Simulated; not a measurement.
# AcS (WC type): response to moved atoms and strain

How does AcS (WC type) push back when it is distorted? Each run changes the relaxed cell in one way. The start comes from a prototype table, not from a measured structure.

Computed with an electronic-structure code (DFT PBEsol, scalar-relativistic, plane waves, PAW, unless a step's input says otherwise).

**1. The starting structure**

The structure is hexagonal, space group P-6m2 (No. 187). The conventional cell has a = 4.035 Å, b = 4.035 Å, c = 3.931 Å, α = 90.00°, β = 90.00°, γ = 120.00°. Ac (site symmetry -6m2) has 6 S at 3.05 Å as nearest neighbours. S (site symmetry -6m2) is surrounded by 6 Ac at 3.05 Å.

As a file:

```cif
data_structure
_symmetry_space_group_name_H-M 'P 1'
_symmetry_Int_Tables_number 1
_cell_length_a 4.0353
_cell_length_b 4.0353
_cell_length_c 3.9309
_cell_angle_alpha 90.000
_cell_angle_beta 90.000
_cell_angle_gamma 120.000
_cell_volume 55.43
loop_
_atom_site_label
_atom_site_type_symbol
_atom_site_fract_x
_atom_site_fract_y
_atom_site_fract_z
_atom_site_occupancy
Ac1 Ac 0.00000 0.00000 0.00000 1
S1 S 0.66667 0.33333 0.50000 1
```

This cell comes from an earlier session at PBEsol: 27.717 Å³/atom at 0.03 GPa, on a 10×10×8 mesh.

The changes: atom 1 (Ac) moved 0.2 Å along x; strain e3 = +0.03, atoms carried along.

**2. Atom 1 (Ac) moved 0.2 Å along x**

input.yaml reads:

```yaml
crystal:
  lattice:
    - [4.0353335166, 0.0, 0.0]
    - [-2.0176667583, 3.4947013381, 0.0]
    - [0.0, 0.0, 3.9309134651]
  atoms:
    - { symbol: Ac, position: [0.0495621983, 0.0, 0.0] }
    - { symbol: S, position: [0.6666666667, 0.3333333333, 0.5] }
basis:
  ecutwfc: 600
  ecutrho_ratio: 5
kpoints:
  mp_grid: { grid: [10, 10, 8] }
hamiltonian:
  xc: pbesol
scf:
  occupations: { method: gaussian, width: 0.05 }
output:
  forces: true
  stress: true
  eigenvalues: true
```

The log of the run, shortened:

```text
Warning: RAYON_NUM_THREADS=4 ignored (pool sized by the plan → 4); use --threads N
[...]
Pseudopotentials: kind: paw
Pseudopotential: Ac, paw, valence charge 21, recommended cutoff 590 eV (normal), Ac.paw
Pseudopotential: S, paw, valence charge 6, recommended cutoff 420 eV (normal), S.paw
Functional definition: PBEsol
[...]
Crystal: 2 atoms, lattice volume = 55.435 Å³
Basis set: ecut = 600 eV, 1815 PW (Γ), exchange–correlation on 80×80×72 points (8 copies of the dense FFT grid, shifted against one another)
Bands: 18, of which v1, the nominal top of the filled ones, is band 14 counted from 1 (13 counted from 0)
Symmetry: 2 space group operations
Space group: Pm (ITA 6), of the structure as read, at distance tolerance 3.8e-5 Å
k-points: 260 of 800 (time reversal used)
[...]
SCF iter   1: F=—  HF=-16747.241602 eV  |F-HF|=—  |Δ(HF+E_count)|=         —  Δρ=3.05e-2  dr2=9.50e-1  ethr=3.10e-3  ⟨swp⟩=10.5  Hψ=34572  notcnv=0
[...]
SCF iter   8: F=-16746.920275 eV  HF=-16746.920275 eV  |F-HF|=1.39e-9  |Δ(HF+E_count)|=   3.31e-8  Δρ=4.70e-6  dr2=9.45e-9  ethr=3.70e-10  ⟨swp⟩=9.1  Hψ=27261  notcnv=0
[...]
SCF converged after 8 iterations
Free energy (F): -16746.920275 eV
[...]
E sigma→0 (E₀):  -16746.918502 eV
Entropy (-TS):   -0.003546 eV (-1.773 meV/atom)
Fermi energy:    13.295928 eV
[...]
--- Forces (eV/Å), atoms counted from 1 ---
  atom   1  Ac    -0.77824939    -0.14657098     0.00000000
  atom   2  S      0.77828875     0.14657036     0.00000000
[...]
--- Stress (GPa, compression-positive) ---
        0.846652       2.020739       0.000000
        2.020739       0.544653       0.000000
        0.000000       0.000000       1.231231
  P = ⅓ Tr σ = 0.8742 GPa (8.742 kbar)
--- Band table (eV; the first three rows and the last of 260) ---
  k-point 0: bands = ["-61.2909", "-61.2870", "-61.2787", "-61.2625", "-61.2441", "-22.2485", "-1.8203", "-1.7586", "-1.6568", "-0.5202", "9.6770", "9.8517", "10.4150", "11.7186", "13.2863", "15.5819", "16.5100", "16.8998"]
[...]
```

Run time: 15 s. Hardware: 4 threads of an x86-64 CPU, shared host; peak memory 0.85 GiB.

Result: volume 27.717 Å³/atom, pressure 0.87 GPa, a metal on this mesh.

Forces on the atoms, as numbers:

| atom | x (eV/Å) | y (eV/Å) | z (eV/Å) |
| --- | --- | --- | --- |
| Ac1 | -0.778 | -0.147 | 0.000 |
| S2 | 0.778 | 0.147 | 0.000 |

**3. Strain e3 = +0.03, atoms carried along**

input.yaml, as its differences from that of step 2:

```diff
@@ -4,5 +4,5 @@
     - [-2.0176667583, 3.4947013381, 0.0]
-    - [0.0, 0.0, 3.9309134651]
+    - [0.0, 0.0, 4.0488408691]
   atoms:
-    - { symbol: Ac, position: [0.0495621983, 0.0, 0.0] }
+    - { symbol: Ac, position: [0.0, 0.0, 0.0] }
     - { symbol: S, position: [0.6666666667, 0.3333333333, 0.5] }
```

The log of the run, shortened:

```text
Warning: RAYON_NUM_THREADS=4 ignored (pool sized by the plan → 4); use --threads N
[...]
[... 4 set-up lines as earlier in the session ...]
[...]
Crystal: 2 atoms, lattice volume = 57.098 Å³
Basis set: ecut = 600 eV, 1865 PW (Γ), exchange–correlation on 80×80×80 points (8 copies of the dense FFT grid, shifted against one another)
Bands: 18, of which v1, the nominal top of the filled ones, is band 14 counted from 1 (13 counted from 0)
Symmetry: 12 space group operations
Space group: P-6m2 (ITA 187), of the structure as read, at distance tolerance 3.9e-5 Å
k-points: 70 of 800 (time reversal used)
[...]
SCF iter   1: F=—  HF=-16747.298113 eV  |F-HF|=—  |Δ(HF+E_count)|=         —  Δρ=3.02e-2  dr2=9.82e-1  ethr=3.10e-3  ⟨swp⟩=10.5  Hψ=9155  notcnv=0
[...]
SCF iter   8: F=-16746.979478 eV  HF=-16746.979478 eV  |F-HF|=3.59e-9  |Δ(HF+E_count)|=   2.35e-8  Δρ=4.11e-6  dr2=8.56e-9  ethr=3.70e-10  ⟨swp⟩=9.5  Hψ=7493  notcnv=0
[...]
SCF converged after 8 iterations
Free energy (F): -16746.979478 eV
[...]
E sigma→0 (E₀):  -16746.978137 eV
Entropy (-TS):   -0.002681 eV (-1.341 meV/atom)
Fermi energy:    12.791590 eV
[...]
--- Forces (eV/Å), atoms counted from 1 ---
  atom   1  Ac     0.00000000     0.00000000     0.00000000
  atom   2  S      0.00000000     0.00000000     0.00000000
[...]
--- Stress (GPa, compression-positive) ---
       -1.407351       0.000000       0.000000
       -0.000000      -1.407351       0.000000
        0.000000       0.000000      -3.506398
  P = ⅓ Tr σ = -2.1070 GPa (-21.070 kbar)
--- Band table (eV; the first three rows and the last of 70) ---
  k-point 0: bands = ["-61.8847", "-61.8847", "-61.8655", "-61.8655", "-61.8406", "-22.7993", "-2.3990", "-2.1861", "-2.1861", "-0.8835", "9.5020", "9.5020", "9.9315", "11.1993", "12.9865", "15.4910", "15.4910", "16.5676"]
[...]
```

Wall time 5.6 s (4 threads of an x86-64 CPU, shared host); peak memory 0.59 GiB.

In short: volume 28.549 Å³/atom, pressure -2.11 GPa, no gap.

**4. The distortions side by side**

| change | change of free energy (meV/atom) | largest force (eV/Å) | largest change of stress (GPa) |
| --- | --- | --- | --- |
| atom 1 (Ac) moved 0.2 Å along x | 38.64 | 0.792 | 2.02 |
| strain e3 = +0.03, atoms carried along | 9.04 | 0.000 | 3.54 |

Moving atom 1 by 0.20 Å meets a restoring force of 0.778 eV/Å along the move, a force constant of about 3.9 eV/Å². The strain e3 = +0.03 changes that stress component by -3.54 GPa (compression positive), a ratio of 118 GPa; that is a secant over a finite strain with the atoms carried along, not the elastic constant. Not one of these changes lowers the energy. Spin–orbit coupling, which matters for such heavy elements, is left out. Spin polarisation wasn't allowed in this run.
